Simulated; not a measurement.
# CuSn4: a trial structure relaxed, part 3 of 3

Aim: relax a trial structure of CuSn4 and see where it ends.

DFT PBE, scalar-relativistic, plane waves, PAW. The steps go on from the part before.

### 4 Relaxation on the finer mesh

The end of the coarse run is made exact in the group found at a tolerance of 0.06 Å and reduced to its primitive cell.

Input file input.yaml:

```yaml
crystal:
  lattice:
    - [3.2260418304, 0.0, 0.0]
    - [-1.6130209152, 2.7938341788, 0.0]
    - [0.0, 0.0, 27.8489825182]
  atoms:
    - { symbol: Cu, position: [0.3333333333, 0.6666666667, 0.75] }
    - { symbol: Cu, position: [0.6666666667, 0.3333333333, 0.25] }
    - { symbol: Sn, position: [0.3333333333, 0.6666666667, 0.9458605853] }
    - { symbol: Sn, position: [0.3333333333, 0.6666666667, 0.1733490471] }
    - { symbol: Sn, position: [0.3333333333, 0.6666666667, 0.3266509529] }
    - { symbol: Sn, position: [0.3333333333, 0.6666666667, 0.5541394147] }
    - { symbol: Sn, position: [0.6666666667, 0.3333333333, 0.8266509529] }
    - { symbol: Sn, position: [0.6666666667, 0.3333333333, 0.0541394147] }
    - { symbol: Sn, position: [0.6666666667, 0.3333333333, 0.4458605853] }
    - { symbol: Sn, position: [0.6666666667, 0.3333333333, 0.6733490471] }
basis:
  ecutwfc: 420
kpoints:
  mp_grid: { grid: [12, 12, 2] }
hamiltonian:
  xc: pbe
scf:
  occupations: { method: gaussian, width: 0.1 }
output:
  forces: true
  stress: true
  eigenvalues: true
  write_density: true
  write_potential: true
  elf: true
  volumetric_format: npy
relax:
  adjacent_minimum: "off"
  f_tol: 0.01
  max_steps: 80
  cell: { stress_tol: 0.05 }
```

Started as:

```sh
> dft run input.yaml --threads 1 --pin off --max-ram 2560MiB --backend cpu --events-out ev --progress --plain --runs-dir out
```

Standard output:

```text
Warning: RAYON_NUM_THREADS=1 ignored (pool sized by the plan → 1); use --threads N
Engine: dft, aarch64-unknown-linux-gnu
Pseudopotentials: kind: paw
Pseudopotential: Cu, paw, valence charge 19, recommended cutoff 420 eV (normal), Cu.paw
Pseudopotential: Sn, paw, valence charge 14, recommended cutoff 420 eV (normal), Sn.paw
Functional definition: PBE
  parameter kappa = 0.804
  parameter beta = 0.06672455060314922
  exchange = pbe_x(kappa = kappa, mu = beta*pi^2/3)
  correlation = pbe_c(beta = beta)
Crystal: 10 atoms, lattice volume = 251.004 Å³
Basis set: ecut = 420 eV, 4989 PW (Γ), exchange–correlation on 48×48×384 points (8 copies of the dense FFT grid, shifted against one another)
Bands: 90, of which v1, the nominal top of the filled ones, is band 75 counted from 1 (74 counted from 0)
Symmetry: 24 space group operations
Space group: P63/mmc (ITA 194), of the structure as read, at distance tolerance 6.3e-5 Å
k-points: 38 of 288
Non-local potential: Cu, projectors of the file, l = 0: 3, l = 1: 2, l = 2: 3, l = 3: 1
Non-local potential: Sn, projectors of the file, l = 0: 2, l = 1: 2, l = 2: 2, l = 3: 2
PAW form: soft (Blöchl's): semilocal exchange-correlation on the pseudo side does not see the compensation charge
PAW one-centre angular grid: Cu, 590 points (default); XC on 64 Gauss nodes
PAW one-centre angular grid: Sn, 590 points (default); XC on 64 Gauss nodes
Initial density: superposition of atomic densities (neutral atoms: chi_scale 0, normalization atom), corrected by the library's trained network
Initial wavefunctions: pseudopotential atomic-orbital guess
Functional: x = pbe(κ = 0.804, μ = 0.2195149727645171), c = pbe(β = 0.06672455060314922)
SCF iter   1: F=—  HF=-61442.488807 eV  |F-HF|=—  |Δ(HF+E_count)|=         —  Δρ=2.66e-3  dr2=2.71e-1  ethr=1.77e-3  ⟨swp⟩=6.9  Hψ=13514  notcnv=0  defer=20
preconditioner: auto → Kerker (q_TF=auto, 2.504 Å⁻¹)  [metal: Δε(μ)=0.026 eV  Ē_g=17.375 eV  σ=0.100 eV  W_gap=0.14  n_scr=76 (ndim 8)  ℏωp=27.1 eV  f_vac=0.000  D(μ)=5.02/eV (n_scr^D=16)]
SCF iter   2: F=—  HF=-61442.482890 eV  |F-HF|=—  |Δ(HF+E_count)|=   5.92e-3  Δρ=1.38e-3  dr2=1.33e-1  ethr=1.80e-4  ⟨swp⟩=1.1  Hψ=3954  notcnv=0  defer=30
SCF iter   3: F=—  HF=-61442.478328 eV  |F-HF|=—  |Δ(HF+E_count)|=   4.56e-3  Δρ=2.16e-3  dr2=2.06e-2  ethr=8.89e-5  ⟨swp⟩=1.4  Hψ=3187  notcnv=0  defer=30
SCF iter   4: F=—  HF=-61442.476010 eV  |F-HF|=—  |Δ(HF+E_count)|=   2.32e-3  Δρ=3.04e-4  dr2=2.58e-4  ethr=1.37e-5  ⟨swp⟩=2.0  Hψ=3681  notcnv=0  defer=30
SCF iter   5: F=—  HF=-61442.476026 eV  |F-HF|=—  |Δ(HF+E_count)|=   1.62e-5  Δρ=8.65e-5  dr2=7.01e-5  ethr=1.72e-7  ⟨swp⟩=2.1  Hψ=3758  notcnv=0  defer=30
SCF iter   6: F=—  HF=-61442.475983 eV  |F-HF|=—  |Δ(HF+E_count)|=   4.30e-5  Δρ=3.15e-5  dr2=7.36e-6  ethr=4.67e-8  ⟨swp⟩=1.4  Hψ=3646  notcnv=0  defer=31
SCF iter   7: F=—  HF=-61442.475983 eV  |F-HF|=—  |Δ(HF+E_count)|=   2.09e-7  Δρ=1.99e-5  dr2=1.38e-6  ethr=4.90e-9  ⟨swp⟩=2.0  Hψ=4015  notcnv=0  defer=31
SCF iter   8: F=—  HF=-61442.475983 eV  |F-HF|=—  |Δ(HF+E_count)|=   1.13e-7  Δρ=3.30e-6  dr2=1.10e-7  ethr=9.20e-10  ⟨swp⟩=2.0  Hψ=3714  notcnv=0  defer=31
SCF iter   9: F=-61442.475983 eV  HF=-61442.475983 eV  |F-HF|=1.64e-8  |Δ(HF+E_count)|=   8.46e-9  Δρ=1.46e-6  dr2=2.14e-8  ethr=6.67e-11  ⟨swp⟩=13.6  Hψ=23577  notcnv=0
SCF 1 converged in 9 iterations: F = -61442.475983 eV  dr2 = 2.14e-8
relax step   1: F+E_penalty+E_count = -61442.47598319 eV  Δ(F+E_penalty+E_count) = +0.000e0 eV  max|allowed force component| = 7.576e-2 eV/Å  Δτ_max = 0.0000 Å  P = +0.539 GPa  Ω = 251.004 Å³  (9 SCF iters, dr2 threshold 1.00e-7 eV, accepted)
[... from here on, the SCF cycles and remarks between the steps are left out ...]
relax step   2: F+E_penalty+E_count = -61442.70310959 eV  Δ(F+E_penalty+E_count) = -2.271e-1 eV  max|allowed force component| = 9.996e-2 eV/Å  Δτ_max = 0.0252 Å  P = -0.937 GPa  Ω = 255.404 Å³  energy of the carried Pulay correction = -1.113e-3 eV  (7 SCF iters, dr2 threshold 1.00e-6 eV, accepted)
relax step   3: F+E_penalty+E_count = -61442.85004225 eV  Δ(F+E_penalty+E_count) = -1.469e-1 eV  max|allowed force component| = 6.053e-2 eV/Å  Δτ_max = 0.0379 Å  P = +0.037 GPa  Ω = 248.559 Å³  energy of the carried Pulay correction = +6.271e-4 eV  (7 SCF iters, dr2 threshold 1.00e-6 eV, accepted)
relax step   4: F+E_penalty+E_count = -61442.87529431 eV  Δ(F+E_penalty+E_count) = -2.525e-2 eV  max|allowed force component| = 1.085e-1 eV/Å  Δτ_max = 0.0636 Å  P = +0.453 GPa  Ω = 245.691 Å³  energy of the carried Pulay correction = +1.371e-3 eV  (7 SCF iters, dr2 threshold 1.00e-6 eV, accepted)
relax step   5: F+E_penalty+E_count = -61442.88207827 eV  Δ(F+E_penalty+E_count) = -6.784e-3 eV  max|allowed force component| = 1.064e-1 eV/Å  Δτ_max = 0.0440 Å  P = +0.209 GPa  Ω = 248.065 Å³  energy of the carried Pulay correction = +7.544e-4 eV  (7 SCF iters, dr2 threshold 7.35e-7 eV, accepted)
relax step   6: F+E_penalty+E_count = -61442.88637425 eV  Δ(F+E_penalty+E_count) = -4.296e-3 eV  max|allowed force component| = 8.211e-3 eV/Å  Δτ_max = 0.0225 Å  P = +0.032 GPa  Ω = 248.134 Å³  energy of the carried Pulay correction = +7.366e-4 eV  (6 SCF iters, dr2 threshold 7.08e-7 eV, accepted)
relax step   7: F+E_penalty+E_count = -61442.88669389 eV  Δ(F+E_penalty+E_count) = -3.196e-4 eV  max|allowed force component| = 4.530e-4 eV/Å  Δτ_max = 0.0026 Å  P = +0.008 GPa  Ω = 248.281 Å³  energy of the carried Pulay correction = +6.988e-4 eV  (7 SCF iters, dr2 threshold 1.25e-8 eV, accepted)
relax step   8: F+E_penalty+E_count = -61442.88965526 eV  Δ(F+E_penalty+E_count) = -2.961e-3 eV  max|allowed force component| = 4.921e-4 eV/Å  Δτ_max = 0.0000 Å  P = +0.019 GPa  Ω = 248.281 Å³  stress off target by 3.01e-2 GPa  SCF on the basis re-selected at this cell (its energy is not comparable with the rows above)  (9 SCF iters)
basis re-selected at this cell: Δ(F+E_penalty+E_count) = -2.961e-3 eV, ΔP = +0.011 GPa vs the last step (what re-selecting the basis moved, of the pressure what is left beyond the Pulay correction that the steps carried, after the strain that the cell walked since its last selection, with what the two solves' SCF thresholds leave and, on support functions, any second-order correction that the steps lacked; it is no measure of the basis error at this ecutwfc). The dense FFT grid was sized anew with the basis: this SCF ran on 24×24×162 points, the steps before it on 24×24×192, so part of this shift can come from that change (see relax.cell in the input reference). This SCF's stress stands 3.01e-2 GPa from its target on what of the cell is left free (relax.cell.stress_tol is 5.00e-2 GPa) and its largest allowed force component is 4.92e-4 eV/Å (relax.f_tol is 1.00e-2 eV/Å): within both
SCF converged after 9 iterations
Free energy (F): -61442.889655 eV
Harris-Foulkes:  -61442.889655 eV  (|F-HF|=1.46e-11)
Internal energy: -61442.869051 eV  (E = F + TS)
E sigma→0 (E₀):  -61442.879353 eV
Entropy (-TS):   -0.020604 eV (-2.060 meV/atom)
Fermi energy:    10.998104 eV
--- Per-component energies (eV) ---
  E_band       = -1574.197459
  E_kinetic    = 2086.503971
  E_local      = -20608.734859  (includes V_loc(G=0)·N_el)
  E_nonlocal   = 525.244569
  E_hartree    = 10580.983913
  E_xc         = -3239.378698
  E_vxc        = -997.927730  (∫ρ·V_xc dr)
  E_paw        = -36412.380708  (= ΣΔE_a)
  E_vpaw       = -3741.251509  (= ΣTr[D̂ρ^β])
  E_aug_tail   = 0.000537  (compensation charges beyond the density's cutoff)
  E_ewald      = -14375.107777
  E_smearing   = -0.020604  (= −TS)
  E_closure    = -0.000000  (closes the sum)
  Σ components = -61442.889655   (vs F -61442.889655, Δ=0.00e0)
--- Forces (eV/Å), atoms counted from 1 ---
  atom   1  Cu     0.00000000     0.00000000     0.00000000
  atom   2  Cu     0.00000000    -0.00000000    -0.00000000
  atom   3  Sn    -0.00000000    -0.00000000     0.00049211
  atom   4  Sn    -0.00000000     0.00000000    -0.00021908
  atom   5  Sn    -0.00000000     0.00000000     0.00021908
  atom   6  Sn    -0.00000000    -0.00000000    -0.00049211
  atom   7  Sn     0.00000000    -0.00000000     0.00021908
  atom   8  Sn    -0.00000000     0.00000000    -0.00049211
  atom   9  Sn    -0.00000000     0.00000000     0.00049211
  atom  10  Sn     0.00000000    -0.00000000    -0.00021908
  max |Σ_I F_I| component: 3.70e-17 eV/Å
--- Stress (GPa, compression-positive) ---
        0.030097      -0.000000       0.000000
       -0.000000       0.030097       0.000000
        0.000000       0.000000      -0.003585
  P = ⅓ Tr σ = 0.0189 GPa (0.189 kbar)
--- Band table (eV; the first three rows and the last of 38) ---
  k-point 0: bands = ["-101.8102", "-101.8102", "-59.2604", "-59.2604", "-59.1562", "-59.1562", "-59.1562", "-59.1562", "-10.5354", "-10.5354", "-10.5288", "-10.5288", "-10.5282", "-10.5282", "-10.5281", "-10.5281", "-10.5272", "-10.5272", "-10.5272", "-10.5272", "-10.4835", "-10.4835", "-10.4832", "-10.4832", "-10.4595", "-10.4595", "-10.4594", "-10.4594", "-10.4468", "-10.4468", "-10.4465", "-10.4465", "-10.4379", "-10.4378", "-10.4223", "-10.4223", "-10.4220", "-10.4220", "-10.4125", "-10.4124", "-10.3617", "-10.3617", "-10.3601", "-10.3601", "-10.3554", "-10.3554", "-10.3541", "-10.3541", "0.1767", "0.3841", "0.5089", "1.1556", "1.3172", "2.2059", "2.9239", "3.7305", "5.8598", "7.0414", "7.6264", "7.8247", "7.9600", "7.9600", "7.9600", "7.9600", "8.0100", "8.0100", "8.0101", "8.0101", "8.4061", "10.2012", "11.0410", "13.3883", "14.7758", "16.2222", "16.2222", "16.3771", "16.3771", "16.5296", "16.5296", "16.9646", "17.0058", "17.0058", "17.0706", "17.0706", "17.5898", "17.5898", "17.7354", "17.7354", "17.9148", "17.9148"]
[... 3 lines left out ...]
--- Relaxed structure (7 steps of the walk, 7 accepted, 1 SCFs on fresh bases) ---
  F+E_penalty+E_count = -61442.88965526 eV   max|allowed force component| = 4.921e-4 eV/Å   (the final SCF, on the basis selected at the relaxed cell)
  cell:  # Å, volume = 248.2807 Å³
    - [3.4537636030910512, -7.144219651915251e-32, 7.288679975759126e-33]
    - [-1.7268818015455256, 2.9910470189429255, 2.1831854107074782e-32]
    - [6.291992847483225e-32, 2.539470987092328e-31, 24.034057438777516]
  atoms:
    - { symbol: Cu, position: [0.3333333333333333, 0.6666666666666666, 0.7500000000000001] }
    - { symbol: Cu, position: [0.6666666666666666, 0.3333333333333333, 0.25] }
    - { symbol: Sn, position: [0.3333333333333333, 0.6666666666666666, 0.9440296314243815] }
    - { symbol: Sn, position: [0.3333333333333333, 0.6666666666666666, 0.17089970278286506] }
    - { symbol: Sn, position: [0.3333333333333333, 0.6666666666666666, 0.32910029721713496] }
    - { symbol: Sn, position: [0.3333333333333333, 0.6666666666666666, 0.5559703685756184] }
    - { symbol: Sn, position: [0.6666666666666666, 0.3333333333333333, 0.829100297217135] }
    - { symbol: Sn, position: [0.6666666666666666, 0.3333333333333333, 0.05597036857561838] }
    - { symbol: Sn, position: [0.6666666666666666, 0.3333333333333333, 0.4440296314243817] }
    - { symbol: Sn, position: [0.6666666666666666, 0.3333333333333333, 0.670899702782865] }
```

It took 9 min on 1 thread of Arm Neoverse V2, shared host; peak memory 0.9 GiB.

The steps of the relaxation:

| step | E - E(step 1) (eV/cell) | largest force component (eV/Å) | pressure (GPa) | volume (Å³) |
| --- | --- | --- | --- | --- |
| 1 | 0.0000 | 0.0758 | 0.54 | 251.00 |
| 2 | -0.2271 | 0.1000 | -0.94 | 255.40 |
| 3 | -0.3741 | 0.0605 | 0.04 | 248.56 |
| 4 | -0.3993 | 0.1085 | 0.45 | 245.69 |
| 5 | -0.4061 | 0.1064 | 0.21 | 248.07 |
| 6 | -0.4104 | 0.0082 | 0.03 | 248.13 |
| 7 | -0.4107 | 0.0005 | 0.01 | 248.28 |
| 8 | -0.4137 | 0.0005 | 0.02 | 248.28 |

Step 1 is the start. Step 8 repeats the geometry before it on a plane-wave basis chosen anew for that cell, so its energy need not be comparable with the rows above.

|  | before | after | change |
| --- | --- | --- | --- |
| a (Å) | 3.226 | 3.454 | +7.1 % |
| b (Å) | 3.226 | 3.454 | +7.1 % |
| c (Å) | 27.849 | 24.034 | -13.7 % |
| volume (Å³/atom) | 25.10 | 24.83 | -1.1 % |
| shortest distance (Å) | 2.833 | 2.755 | -2.8 % |
| space group (0.01 Å) | P6_3/mmc | P6_3/mmc | same |

Forces and stress were held to the start's 24 operations: a distortion of lower symmetry was not tested.

Density in a lattice plane of the grid's cell (edges 3.45 and 24.03 Å, at 0.333 of the third edge), which holds Cu and Sn.

Ten even steps from '0' (0.08 e/Å³) to '9' (65.30 e/Å³):
```
000000
000000
000000
000000
000000
000000
000000
000000
000000
000000
000020
000000
000000
000000
000090
000000
000000
000000
000020
000000
```
Columns run along the first of these edges and rows up along the second, over one cell in 6 and 20 even steps from the bottom left corner. Atoms in the plane (fractional): Cu at (0.67, 0.25), Sn at (0.67, 0.83), Sn at (0.67, 0.06), Sn at (0.67, 0.44), Sn at (0.67, 0.67).

ELF in the same plane.

Values, 12 rows by 6 columns:
```
0.35 0.35 0.35 0.24 0.17 0.24
0.32 0.26 0.32 0.14 0.00 0.14
0.16 0.16 0.17 0.23 0.24 0.23
0.32 0.26 0.32 0.14 0.00 0.14
0.35 0.35 0.35 0.24 0.17 0.24
0.27 0.26 0.27 0.34 0.34 0.34
0.35 0.22 0.35 0.33 0.21 0.33
0.32 0.33 0.32 0.30 0.22 0.30
0.17 0.18 0.17 0.28 0.92 0.28
0.32 0.33 0.32 0.30 0.22 0.30
0.35 0.22 0.35 0.34 0.20 0.34
0.27 0.25 0.27 0.34 0.35 0.34
```
Columns run along the first of these edges and rows up along the second, over one cell in 6 and 12 even steps from the bottom left corner. Atoms in the plane (fractional): Cu at (0.67, 0.25), Sn at (0.67, 0.83), Sn at (0.67, 0.06), Sn at (0.67, 0.44), Sn at (0.67, 0.67).

Both are smooth fields of the valence electrons: close to the nuclei they are not physical.

### 5 Variant: dr2_threshold 1.0e-08

Input file input.yaml:

```yaml
crystal:
  lattice:
    - [3.4537636031, 0.0, 0.0]
    - [-1.7268818015, 2.9910470189, 0.0]
    - [0.0, 0.0, 24.0340574388]
  atoms:
    - { symbol: Cu, position: [0.3333333333, 0.6666666667, 0.75] }
    - { symbol: Cu, position: [0.6666666667, 0.3333333333, 0.25] }
    - { symbol: Sn, position: [0.3333333333, 0.6666666667, 0.9440296314] }
    - { symbol: Sn, position: [0.3333333333, 0.6666666667, 0.1708997028] }
    - { symbol: Sn, position: [0.3333333333, 0.6666666667, 0.3291002972] }
    - { symbol: Sn, position: [0.3333333333, 0.6666666667, 0.5559703686] }
    - { symbol: Sn, position: [0.6666666667, 0.3333333333, 0.8291002972] }
    - { symbol: Sn, position: [0.6666666667, 0.3333333333, 0.0559703686] }
    - { symbol: Sn, position: [0.6666666667, 0.3333333333, 0.4440296314] }
    - { symbol: Sn, position: [0.6666666667, 0.3333333333, 0.6708997028] }
basis:
  ecutwfc: 420
kpoints:
  mp_grid: { grid: [12, 12, 2] }
hamiltonian:
  xc: pbe
scf:
  occupations: { method: gaussian, width: 0.1 }
  convergence: { dr2_threshold: 1.0e-08 }
output:
  forces: true
  eigenvalues: true
  stress: true
```

Started as:

```sh
> dft run input.yaml --threads 1 --pin off --max-ram 2560MiB --backend cpu --events-out ev --progress --plain --runs-dir out
```

Standard output, cut to the lines that bear on the results:

```text
Warning: output.stress: scf.convergence.dr2_threshold = 1e-8 eV is looser than the 1e-9 eV advised for a printed stress (1e-10 eV for each atom of the cell: 10). What an SCF threshold leaves in a stress goes as its square root, and in the free energy as the threshold itself, and one [...]
Warning: RAYON_NUM_THREADS=1 ignored (pool sized by the plan → 1); use --threads N
[...]
[... 3 set-up lines as earlier in the session ...]
[...]
  atom   2  Cu     0.00000000     0.00000000     0.00000000
  atom   3  Sn    -0.00000000     0.00000000     0.00048938
  atom   4  Sn    -0.00000000     0.00000000    -0.00022158
  atom   5  Sn    -0.00000000     0.00000000     0.00022158
  atom   6  Sn    -0.00000000     0.00000000    -0.00048938
  atom   7  Sn    -0.00000000     0.00000000     0.00022158
  atom   8  Sn     0.00000000    -0.00000000    -0.00048938
[...]
--- Stress (GPa, compression-positive) ---
        0.030111       0.000000       0.000000
        0.000000       0.030111       0.000000
        0.000000       0.000000      -0.003572
  P = ⅓ Tr σ = 0.0189 GPa (0.189 kbar)
--- Band table (eV; the first three rows and the last of 38) ---
[...]
```

Run time: 51 s. Hardware: 1 thread of Arm Neoverse V2, shared host; peak memory 0.84 GiB.

| run | ending | energy change | pressure (GPa) | gap (eV) | force (eV/Å) | cycles | time |
| --- | --- | --- | --- | --- | --- | --- | --- |
| step 4 | converged | 0 | 0.0 | 0.00 | 0.00 | - | 9 min |
| variant | converged | 0.0 meV/atom | 0.0 | 0.00 | 0.00 | 9 | 51 s |

The changed convergence setting doesn't alter the result here (within 0.5 meV/atom).

### 6 Outcome

The summary covers parts 1 to 3. Changes of volume or cell count from the first structure of part 1.

| quantity | value |
| --- | --- |
| symmetry at the end (tolerance 0.05 Å) | space group P6_3/mmc (No. 194) |
| conventional cell | a = 3.454 Å, b = 3.454 Å, c = 24.034 Å, α = 90.00°, β = 90.00°, γ = 120.00° |
| volume | 24.83 Å³/atom |
| energy over the elements, grey Sn | +0.12 eV/atom |
| gap on the mesh | none (metal) |

The space group P6_3/mmc (No. 194) is kept, and the volume per atom shrinks by 0.7 % from the first guess. The formation energy is positive, so the separate elements lie lower. No finished test with a distortion of lower symmetry is shown, so the end may be a saddle point.
